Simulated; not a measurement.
# RbAl2W3: from a guess to a relaxed structure, part 3 of 4

Aim: relax a trial structure of RbAl2W3 and see where it ends.

DFT PBE, scalar-relativistic, plane waves, PAW. Earlier steps stand in the parts before.

## 4. Final relaxation

The end of the coarse run is made exact in the group found at a tolerance of 0.06 Å and reduced to its primitive cell.

Input file input.yaml:

```yaml
crystal:
  lattice:
    - [-2.6865013729, 3.6657728478, 3.6799837228]
    - [2.6865013729, -3.6657728478, 3.6799837228]
    - [2.6865013729, 3.6657728478, -3.6799837228]
  atoms:
    - { symbol: Rb, position: [0.5, 0.0, 0.5] }
    - { symbol: Al, position: [0.8234869577, 0.8234869577, 0.0] }
    - { symbol: Al, position: [0.1765130423, 0.1765130423, 0.0] }
    - { symbol: W, position: [0.3233935296, 0.5, 0.8233935296] }
    - { symbol: W, position: [0.6766064704, 0.5, 0.1766064704] }
    - { symbol: W, position: [0.0, 0.5, 0.5] }
basis:
  ecutwfc: 420
kpoints:
  mp_grid: { grid: [10, 10, 10] }
hamiltonian:
  xc: pbe
scf:
  occupations: { method: gaussian, width: 0.1 }
output:
  forces: true
  stress: true
  eigenvalues: true
relax:
  adjacent_minimum: "off"
  f_tol: 0.01
  max_steps: 80
  cell: { stress_tol: 0.05 }
```

Command:

```bash
$ dft run input.yaml --threads 1 --pin off --max-ram 2560MiB --backend cpu --events-out ev --progress --plain --runs-dir out
```

Log:

```text
Warning: RAYON_NUM_THREADS=1 ignored (pool sized by the plan → 1); use --threads N
Engine: dft, x86_64-unknown-linux-gnu
Pseudopotentials: kind: paw
Pseudopotential: Rb, paw, valence charge 9, recommended cutoff 420 eV (normal), Rb.paw
Pseudopotential: Al, paw, valence charge 3, recommended cutoff 420 eV (normal), Al.paw
Pseudopotential: W, paw, valence charge 14, recommended cutoff 420 eV (normal), W.paw
Functional definition: PBE
  parameter kappa = 0.804
  parameter beta = 0.06672455060314922
  exchange = pbe_x(kappa = kappa, mu = beta*pi^2/3)
  correlation = pbe_c(beta = beta)
Crystal: 6 atoms, lattice volume = 144.963 Å³
Basis set: ecut = 420 eV, 2809 PW (Γ), exchange–correlation on 80×80×80 points (8 copies of the dense FFT grid, shifted against one another)
Bands: 35, of which v1, the nominal top of the filled ones, is band 29 counted from 1 (28 counted from 0)
Symmetry: 8 space group operations
Space group: Immm (ITA 71), of the structure as read, at distance tolerance 5.3e-5 Å
k-points: 171 of 1000
Non-local potential: Rb, projectors of the file, l = 0: 3, l = 1: 2, l = 2: 2
Non-local potential: Al, projectors of the file, l = 0: 2, l = 1: 2, l = 2: 1
Non-local potential: W, projectors of the file, l = 0: 3, l = 1: 2, l = 2: 2, l = 3: 1
PAW form: soft (Blöchl's): semilocal exchange-correlation on the pseudo side does not see the compensation charge
PAW one-centre angular grid: Rb, 110 points (default); XC on 64 Gauss nodes
PAW one-centre angular grid: Al, 110 points (default); XC on 64 Gauss nodes
PAW one-centre angular grid: W, 590 points (default); XC on 64 Gauss nodes
Initial density: superposition of atomic densities (neutral atoms: chi_scale 0, normalization atom), corrected by the library's trained network
Initial wavefunctions: pseudopotential atomic-orbital guess
Functional: x = pbe(κ = 0.804, μ = 0.2195149727645171), c = pbe(β = 0.06672455060314922)
SCF iter   1: F=—  HF=-35485.611967 eV  |F-HF|=—  |Δ(HF+E_count)|=         —  Δρ=1.02e-2  dr2=2.80e-1  ethr=1.77e-3  ⟨swp⟩=6.2  Hψ=25730  notcnv=0
preconditioner: auto → Kerker (q_TF=auto, 2.335 Å⁻¹)  [metal: Δε(μ)=0.004 eV  Ē_g=5.205 eV  σ=0.100 eV  W_gap=0.02  n_scr=32 (ndim 8)  ℏωp=17.2 eV  f_vac=0.000  D(μ)=7.78/eV (n_scr^D=70)]
SCF iter   2: F=—  HF=-35485.585279 eV  |F-HF|=—  |Δ(HF+E_count)|=   2.67e-2  Δρ=5.35e-3  dr2=6.63e-2  ethr=4.92e-4  ⟨swp⟩=1.1  Hψ=7371  notcnv=0  defer=1
SCF iter   3: F=—  HF=-35485.575360 eV  |F-HF|=—  |Δ(HF+E_count)|=   9.92e-3  Δρ=1.15e-3  dr2=3.65e-3  ethr=1.16e-4  ⟨swp⟩=2.0  Hψ=7533  notcnv=0  defer=1
SCF iter   4: F=—  HF=-35485.574948 eV  |F-HF|=—  |Δ(HF+E_count)|=   4.12e-4  Δρ=4.07e-4  dr2=6.38e-4  ethr=6.41e-6  ⟨swp⟩=2.4  Hψ=8491  notcnv=0  defer=1
SCF iter   5: F=—  HF=-35485.574850 eV  |F-HF|=—  |Δ(HF+E_count)|=   9.86e-5  Δρ=1.24e-4  dr2=4.45e-5  ethr=1.12e-6  ⟨swp⟩=2.1  Hψ=8127  notcnv=0  defer=1
SCF iter   6: F=—  HF=-35485.574771 eV  |F-HF|=—  |Δ(HF+E_count)|=   7.89e-5  Δρ=3.62e-5  dr2=1.86e-6  ethr=7.81e-8  ⟨swp⟩=2.0  Hψ=8576  notcnv=0  defer=13
SCF iter   7: F=-35485.574772 eV  HF=-35485.574772 eV  |F-HF|=1.80e-8  |Δ(HF+E_count)|=   9.81e-7  Δρ=6.56e-6  dr2=5.91e-8  ethr=1.75e-10  ⟨swp⟩=6.2  Hψ=29613  notcnv=0
SCF 1 converged in 7 iterations: F = -35485.574772 eV  dr2 = 5.91e-8
relax step   1: F+E_penalty+E_count = -35485.57477171 eV  Δ(F+E_penalty+E_count) = +0.000e0 eV  max|allowed force component| = 1.397e-1 eV/Å  Δτ_max = 0.0000 Å  P = -0.379 GPa  Ω = 144.963 Å³  (7 SCF iters, dr2 threshold 1.00e-7 eV, accepted)
Crystal: 6 atoms, lattice volume = 144.405 Å³
Basis set: ecut = 420 eV, 2801 PW (Γ), exchange–correlation on 80×80×80 points (8 copies of the dense FFT grid, shifted against one another)
Initial density: handed on by an earlier stage of this run
Initial wavefunctions: those handed on with the density
iter 1 solved again at ethr=1.14e-5 eV; its pass at ethr=3.10e-3 eV (dr2=6.47e-3 eV) is discarded
SCF iter   1: F=—  HF=-35485.581542 eV  |F-HF|=—  |Δ(HF+E_count)|=         —  Δρ=1.67e-3  dr2=7.02e-3  ethr=1.14e-5  ⟨swp⟩=1.9  Hψ=29796  notcnv=0
preconditioner: auto → Kerker (q_TF=auto, 2.337 Å⁻¹)  [metal: Δε(μ)=0.001 eV  Ē_g=5.194 eV  σ=0.100 eV  W_gap=0.01  n_scr=34 (ndim 8)  ℏωp=17.2 eV  f_vac=0.000  D(μ)=7.84/eV (n_scr^D=70)]
SCF iter   2: F=—  HF=-35485.580786 eV  |F-HF|=—  |Δ(HF+E_count)|=   7.57e-4  Δρ=8.76e-4  dr2=1.69e-3  ethr=1.14e-5  ⟨swp⟩=1.0  Hψ=5985  notcnv=0
SCF iter   3: F=—  HF=-35485.580484 eV  |F-HF|=—  |Δ(HF+E_count)|=   3.02e-4  Δρ=1.48e-4  dr2=6.89e-5  ethr=2.96e-6  ⟨swp⟩=2.1  Hψ=8620  notcnv=0
SCF iter   4: F=—  HF=-35485.580411 eV  |F-HF|=—  |Δ(HF+E_count)|=   7.33e-5  Δρ=3.95e-5  dr2=4.60e-6  ethr=1.21e-7  ⟨swp⟩=2.3  Hψ=7779  notcnv=0
iter 5 did not close the SCF: its close was put off for the readings that it lacked (scf_convergence_deferred on its scf_iter line)
SCF iter   5: F=-35485.580410 eV  HF=-35485.580410 eV  |F-HF|=1.85e-7  |Δ(HF+E_count)|=   3.84e-7  Δρ=1.28e-5  dr2=5.18e-7  ethr=8.07e-9  ⟨swp⟩=2.3  Hψ=8106  notcnv=0
SCF iter   6: F=-35485.580410 eV  HF=-35485.580410 eV  |F-HF|=4.57e-9  |Δ(HF+E_count)|=   4.37e-8  Δρ=3.57e-6  dr2=3.02e-8  ethr=9.09e-10  ⟨swp⟩=3.3  Hψ=21217  notcnv=0
SCF 2 converged in 6 iterations: F = -35485.580410 eV  dr2 = 3.02e-8
relax step   2: F+E_penalty+E_count = -35485.58041017 eV  Δ(F+E_penalty+E_count) = -5.638e-3 eV  max|allowed force component| = 3.629e-2 eV/Å  Δτ_max = 0.0136 Å  P = +0.372 GPa  Ω = 144.405 Å³  energy of the carried Pulay correction = +1.078e-4 eV  (6 SCF iters, dr2 threshold 6.00e-7 eV, accepted)
Crystal: 6 atoms, lattice volume = 145.018 Å³
Basis set: ecut = 420 eV, 2813 PW (Γ), exchange–correlation on 80×80×80 points (8 copies of the dense FFT grid, shifted against one another)
iter 1 solved again at ethr=5.11e-7 eV; its pass at ethr=3.10e-3 eV (dr2=2.91e-4 eV) is discarded
SCF iter   1: F=—  HF=-35485.581597 eV  |F-HF|=—  |Δ(HF+E_count)|=         —  Δρ=3.51e-4  dr2=3.02e-4  ethr=5.11e-7  ⟨swp⟩=2.1  Hψ=28743  notcnv=0
preconditioner: auto → Kerker (q_TF=auto, 2.335 Å⁻¹)  [metal: Δε(μ)=0.001 eV  Ē_g=5.177 eV  σ=0.100 eV  W_gap=0.00  n_scr=34 (ndim 8)  ℏωp=17.2 eV  f_vac=0.000  D(μ)=7.86/eV (n_scr^D=70)]
SCF iter   2: F=—  HF=-35485.581482 eV  |F-HF|=—  |Δ(HF+E_count)|=   1.15e-4  Δρ=1.95e-4  dr2=1.02e-4  ethr=5.11e-7  ⟨swp⟩=1.0  Hψ=5986  notcnv=0
SCF iter   3: F=—  HF=-35485.581453 eV  |F-HF|=—  |Δ(HF+E_count)|=   2.91e-5  Δρ=3.55e-5  dr2=5.91e-6  ethr=1.79e-7  ⟨swp⟩=2.0  Hψ=7556  notcnv=0
SCF iter   4: F=—  HF=-35485.581451 eV  |F-HF|=—  |Δ(HF+E_count)|=   1.72e-6  Δρ=1.62e-5  dr2=8.66e-7  ethr=1.04e-8  ⟨swp⟩=2.0  Hψ=7543  notcnv=0
iter 5 did not close the SCF: its close was put off for the readings that it lacked (scf_convergence_deferred on its scf_iter line)
SCF iter   5: F=-35485.581451 eV  HF=-35485.581451 eV  |F-HF|=5.37e-8  |Δ(HF+E_count)|=   1.70e-7  Δρ=6.03e-6  dr2=9.75e-8  ethr=1.52e-9  ⟨swp⟩=2.0  Hψ=8677  notcnv=0
SCF iter   6: F=-35485.581451 eV  HF=-35485.581451 eV  |F-HF|=1.37e-9  |Δ(HF+E_count)|=   6.32e-9  Δρ=1.42e-6  dr2=4.98e-9  ethr=1.71e-10  ⟨swp⟩=2.1  Hψ=18279  notcnv=0
SCF 3 converged in 6 iterations: F = -35485.581451 eV  dr2 = 4.98e-9
relax step   3: F+E_penalty+E_count = -35485.58145079 eV  Δ(F+E_penalty+E_count) = -1.041e-3 eV  max|allowed force component| = 2.684e-2 eV/Å  Δτ_max = 0.0022 Å  P = +0.003 GPa  Ω = 145.018 Å³  energy of the carried Pulay correction = -1.046e-5 eV  (6 SCF iters, dr2 threshold 6.00e-7 eV, accepted)
Crystal: 6 atoms, lattice volume = 145.069 Å³
Basis set: ecut = 420 eV, 2821 PW (Γ), exchange–correlation on 80×80×80 points (8 copies of the dense FFT grid, shifted against one another)
iter 1 solved again at ethr=5.76e-7 eV; its pass at ethr=3.10e-3 eV (dr2=3.28e-4 eV) is discarded
SCF iter   1: F=—  HF=-35485.581630 eV  |F-HF|=—  |Δ(HF+E_count)|=         —  Δρ=2.54e-4  dr2=3.20e-4  ethr=5.76e-7  ⟨swp⟩=2.0  Hψ=28690  notcnv=0
preconditioner: auto → Kerker (q_TF=auto, 2.335 Å⁻¹)  [metal: Δε(μ)=0.002 eV  Ē_g=5.173 eV  σ=0.100 eV  W_gap=0.01  n_scr=34 (ndim 8)  ℏωp=17.2 eV  f_vac=0.000  D(μ)=7.88/eV (n_scr^D=70)]
SCF iter   2: F=—  HF=-35485.581617 eV  |F-HF|=—  |Δ(HF+E_count)|=   1.38e-5  Δρ=1.07e-4  dr2=4.90e-5  ethr=5.61e-7  ⟨swp⟩=1.0  Hψ=5985  notcnv=0
SCF iter   3: F=—  HF=-35485.581541 eV  |F-HF|=—  |Δ(HF+E_count)|=   7.55e-5  Δρ=3.10e-5  dr2=4.65e-6  ethr=8.60e-8  ⟨swp⟩=1.0  Hψ=5985  notcnv=0
SCF iter   4: F=—  HF=-35485.581534 eV  |F-HF|=—  |Δ(HF+E_count)|=   7.33e-6  Δρ=7.98e-6  dr2=1.87e-7  ethr=8.15e-9  ⟨swp⟩=2.2  Hψ=7200  notcnv=0
iter 5 did not close the SCF: its close was put off for the readings that it lacked (scf_convergence_deferred on its scf_iter line)
SCF iter   5: F=-35485.581534 eV  HF=-35485.581534 eV  |F-HF|=6.45e-9  |Δ(HF+E_count)|=   3.79e-8  Δρ=2.45e-6  dr2=1.33e-8  ethr=3.27e-10  ⟨swp⟩=2.1  Hψ=8159  notcnv=0
SCF iter   6: F=-35485.581534 eV  HF=-35485.581534 eV  |F-HF|=3.35e-10  |Δ(HF+E_count)|=   2.31e-9  Δρ=5.80e-7  dr2=9.38e-10  ethr=2.34e-11  ⟨swp⟩=2.2  Hψ=21996  notcnv=0
SCF 4 converged in 6 iterations: F = -35485.581534 eV  dr2 = 9.38e-10
relax step   4: F+E_penalty+E_count = -35485.58153378 eV  Δ(F+E_penalty+E_count) = -8.299e-5 eV  max|allowed force component| = 6.804e-3 eV/Å  Δτ_max = 0.0011 Å  P = +0.007 GPa  Ω = 145.069 Å³  energy of the carried Pulay correction = -2.036e-5 eV  (6 SCF iters, dr2 threshold 4.50e-8 eV, accepted)
Initial wavefunctions: pseudopotential atomic-orbital guess (no wavefunctions were taken with the density)
iter 1 solved again at ethr=3.36e-7 eV; its pass at ethr=3.10e-3 eV (dr2=1.92e-4 eV) is discarded
SCF iter   1: F=—  HF=-35485.581617 eV  |F-HF|=—  |Δ(HF+E_count)|=         —  Δρ=3.91e-5  dr2=6.82e-8  ethr=3.36e-7  ⟨swp⟩=3.1  Hψ=41491  notcnv=0
eigensolver tolerance schedule: the retry pair's looser diagonalisation over-reported the residual by 2811.30 of it (diagonalisation noise at 0.44 of the residual, at the tolerance the schedule requests for it); recorded, not acted on — ethr = c·dr2/N_el stays at c = 1.0e-1
preconditioner: auto → Kerker (q_TF=auto, 2.335 Å⁻¹)  [metal: Δε(μ)=0.003 eV  Ē_g=5.172 eV  σ=0.100 eV  W_gap=0.02  n_scr=34 (ndim 8)  ℏωp=17.2 eV  f_vac=0.000  D(μ)=7.87/eV (n_scr^D=70)]
SCF iter   2: F=—  HF=-35485.581562 eV  |F-HF|=—  |Δ(HF+E_count)|=   5.43e-5  Δρ=1.98e-5  dr2=1.79e-8  ethr=1.20e-10  ⟨swp⟩=3.1  Hψ=13680  notcnv=0
SCF iter   3: F=—  HF=-35485.581567 eV  |F-HF|=—  |Δ(HF+E_count)|=   4.65e-6  Δρ=8.19e-7  dr2=4.94e-10  ethr=3.14e-11  ⟨swp⟩=2.2  Hψ=10640  notcnv=0
SCF iter   4: F=—  HF=-35485.581567 eV  |F-HF|=—  |Δ(HF+E_count)|=   2.92e-9  Δρ=2.87e-7  dr2=1.20e-10  ethr=1.00e-12  ⟨swp⟩=1.0  Hψ=5985  notcnv=0
iter 5 did not close the SCF: its close was put off for the readings that it lacked (scf_convergence_deferred on its scf_iter line)
SCF iter   5: F=-35485.581567 eV  HF=-35485.581567 eV  |F-HF|=0.00e0  |Δ(HF+E_count)|=  2.18e-11  Δρ=7.44e-8  dr2=1.96e-11  ethr=1.00e-12  ⟨swp⟩=1.0  Hψ=5985  notcnv=0
iter 6 did not close the SCF: its close was put off for the readings that it lacked (scf_convergence_deferred on its scf_iter line)
SCF iter   6: F=-35485.581567 eV  HF=-35485.581567 eV  |F-HF|=0.00e0  |Δ(HF+E_count)|=  2.18e-11  Δρ=3.41e-8  dr2=3.27e-12  ethr=1.00e-12  ⟨swp⟩=1.0  Hψ=5985  notcnv=0
iter 7 did not close the SCF: its close was put off for the readings that it lacked (scf_convergence_deferred on its scf_iter line)
SCF iter   7: F=-35485.581567 eV  HF=-35485.581567 eV  |F-HF|=0.00e0  |Δ(HF+E_count)|=    0.00e0  Δρ=1.25e-8  dr2=1.30e-13  ethr=1.00e-12  ⟨swp⟩=1.0  Hψ=5985  notcnv=0
iter 8 did not close the SCF: its close was put off for the readings that it lacked (scf_convergence_deferred on its scf_iter line)
SCF iter   8: F=-35485.581567 eV  HF=-35485.581567 eV  |F-HF|=1.46e-11  |Δ(HF+E_count)|=    0.00e0  Δρ=4.18e-9  dr2=1.84e-14  ethr=1.00e-12  ⟨swp⟩=1.0  Hψ=5985  notcnv=0
SCF iter   9: F=-35485.581567 eV  HF=-35485.581567 eV  |F-HF|=7.28e-12  |Δ(HF+E_count)|=  7.28e-12  Δρ=8.64e-10  dr2=9.32e-16  ethr=1.00e-12  ⟨swp⟩=1.0  Hψ=12654  notcnv=0
SCF 5 converged in 9 iterations: F = -35485.581567 eV  dr2 = 9.32e-16
relax step   5: F+E_penalty+E_count = -35485.58156687 eV  Δ(F+E_penalty+E_count) = -3.309e-5 eV  max|allowed force component| = 6.741e-3 eV/Å  Δτ_max = 0.0000 Å  P = +0.008 GPa  Ω = 145.069 Å³  stress off target by 2.49e-2 GPa  SCF on the basis re-selected at this cell (its energy is not comparable with the rows above)  (9 SCF iters)
basis re-selected at this cell: Δ(F+E_penalty+E_count) = -3.309e-5 eV, ΔP = +0.000 GPa vs the last step (what re-selecting the basis moved, of the pressure what is left beyond the Pulay correction that the steps carried, after the strain that the cell walked since its last selection, with what the two solves' SCF thresholds leave and, on support functions, any second-order correction that the steps lacked; it is no measure of the basis error at this ecutwfc). This SCF's stress stands 2.49e-2 GPa from its target on what of the cell is left free (relax.cell.stress_tol is 5.00e-2 GPa) and its largest allowed force component is 6.74e-3 eV/Å (relax.f_tol is 1.00e-2 eV/Å): within both
SCF converged after 9 iterations
Free energy (F): -35485.581567 eV
Harris-Foulkes:  -35485.581567 eV  (|F-HF|=7.28e-12)
Internal energy: -35485.542199 eV  (E = F + TS)
E sigma→0 (E₀):  -35485.561883 eV
Entropy (-TS):   -0.039368 eV (-6.561 meV/atom)
Fermi energy:    9.774821 eV
--- Per-component energies (eV) ---
  E_band       = -750.255889
  E_kinetic    = 1578.459453
  E_local      = -4647.200305  (includes V_loc(G=0)·N_el)
  E_nonlocal   = 208.689724
  E_hartree    = 1714.517085
  E_xc         = -1000.501546
  E_vxc        = -897.857958  (∫ρ·V_xc dr)
  E_paw        = -29242.562204  (= ΣΔE_a)
  E_vpaw       = -421.380795  (= ΣTr[D̂ρ^β])
  E_aug_tail   = -0.000180  (compensation charges beyond the density's cutoff)
  E_ewald      = -4096.944227
  E_smearing   = -0.039368  (= −TS)
  E_closure    = -0.000000  (closes the sum)
  Σ components = -35485.581567   (vs F -35485.581567, Δ=0.00e0)
--- Forces (eV/Å), atoms counted from 1 ---
  atom   1  Rb     0.00000000     0.00000000    -0.00000000
  atom   2  Al     0.00000000    -0.00000000     0.00582614
  atom   3  Al     0.00000000     0.00000000    -0.00582614
  atom   4  W      0.00000000     0.00674066    -0.00000000
  atom   5  W      0.00000000    -0.00674066     0.00000000
  atom   6  W      0.00000000     0.00000000    -0.00000000
  max |Σ_I F_I| component: 7.81e-18 eV/Å
--- Stress (GPa, compression-positive) ---
        0.024945      -0.000000      -0.000000
       -0.000000       0.000329       0.000000
       -0.000000       0.000000      -0.002006
  P = ⅓ Tr σ = 0.0078 GPa (0.078 kbar)
--- Band table (eV; the first three rows and the last of 171) ---
  k-point 0: bands = ["-64.0357", "-63.9170", "-63.7335", "-29.0822", "-28.7489", "-28.4271", "-28.2819", "-28.2759", "-28.1037", "-28.0129", "-27.9744", "-26.9606", "-16.9942", "-1.7196", "-1.3119", "-1.0847", "2.3417", "5.2522", "5.7107", "7.1317", "7.1822", "7.3332", "7.5278", "7.8785", "8.9075", "9.0759", "9.6749", "9.9732", "10.4351", "10.4588", "10.5222", "10.7814", "11.1806", "11.2753", "11.7094"]
  k-point 1: bands = ["-64.0334", "-63.9209", "-63.7319", "-29.1623", "-28.6423", "-28.4247", "-28.2862", "-28.2729", "-28.1111", "-28.0113", "-27.9700", "-26.9882", "-16.9929", "-1.7378", "-1.3070", "-1.0863", "2.4476", "5.3226", "5.6542", "7.1435", "7.2424", "7.3366", "7.3608", "7.8313", "8.8369", "9.1631", "9.5722", "9.9804", "10.1608", "10.4331", "10.7303", "10.8259", "10.9907", "11.0312", "11.7168"]
  k-point 2: bands = ["-64.0265", "-63.9316", "-63.7281", "-29.2883", "-28.4396", "-28.4175", "-28.2980", "-28.2639", "-28.1300", "-28.0073", "-27.9601", "-27.0681", "-16.9896", "-1.7829", "-1.2928", "-1.0904", "2.7412", "5.5259", "5.5323", "6.9728", "7.2154", "7.2195", "7.4605", "7.5966", "8.8822", "8.9241", "9.7180", "9.9144", "9.9261", "10.2580", "10.4119", "10.5275", "10.9842", "11.4045", "11.8398"]
  k-point 170: bands = ["-64.0357", "-63.9170", "-63.7335", "-29.0822", "-28.7490", "-28.4285", "-28.2812", "-28.2791", "-28.1022", "-28.0123", "-27.9728", "-26.9607", "-16.9929", "-1.7267", "-1.3521", "-1.1215", "3.5142", "4.4207", "5.7529", "6.9658", "7.3208", "7.6988", "7.9063", "7.9657", "8.0445", "8.5504", "8.7539", "9.2573", "9.5209", "9.5897", "9.6026", "10.1886", "11.9683", "12.0708", "12.3914"]
--- Relaxed structure (4 steps of the walk, 4 accepted, 1 SCFs on fresh bases) ---
  F+E_penalty+E_count = -35485.58156687 eV   max|allowed force component| = 6.741e-3 eV/Å   (the final SCF, on the basis selected at the relaxed cell)
  cell:  # Å, volume = 145.0692 Å³
    - [-2.702465224181177, 3.643328006696227, 3.6834672802857056]
    - [2.702465224181177, -3.643328006696227, 3.6834672802857056]
    - [2.702465224181177, 3.643328006696227, -3.6834672802857056]
  atoms:
    - { symbol: Rb, position: [0.49999999999999994, 7.856572232593566e-20, 0.49999999999999994] }
    - { symbol: Al, position: [0.824567320599419, 0.824567320599419, 4.9293933253219715e-21] }
    - { symbol: Al, position: [0.17543267940058116, 0.17543267940058116, 4.9293933253219715e-21] }
    - { symbol: W, position: [0.3253166824636719, 0.5, 0.825316682463672] }
    - { symbol: W, position: [0.6746833175363278, 0.5, 0.17468331753632782] }
    - { symbol: W, position: [8.349511565125762e-20, 0.5, 0.5] }
```

It took 5.1 min on 1 thread of Intel Xeon Platinum 8259CL at 2.50GHz (Skylake/Cascade Lake), shared host; peak memory 0.9 GiB.

The steps of the relaxation:

```
step  E - E(step 1) (eV/cell)  largest force component (eV/Å)  pressure (GPa)  volume (Å³)
   1                   0.0000                          0.1397           -0.38       144.96
   2                  -0.0056                          0.0363            0.37       144.40
   3                  -0.0067                          0.0268            0.00       145.02
   4                  -0.0068                          0.0068            0.01       145.07
   5                  -0.0068                          0.0067            0.01       145.07
```

Step 1 is the start. Step 5 repeats the geometry before it on a plane-wave basis chosen anew for that cell, so its energy need not be comparable with the rows above.

Lengths and angles in the start's conventional setting:

|  | before | after | change |
| --- | --- | --- | --- |
| a (Å) | 5.373 | 5.405 | +0.6 % |
| b (Å) | 7.332 | 7.287 | -0.6 % |
| c (Å) | 7.360 | 7.367 | +0.1 % |
| volume (Å³/atom) | 24.16 | 24.18 | +0.1 % |
| shortest distance (Å) | 2.371 | 2.370 | 0.0 % |
| space group (0.01 Å) | Immm | Immm | same |

The run keeps the 8 symmetry operations of the start, so it could not have lowered the symmetry.

(Part 3 of 4 ends here.)
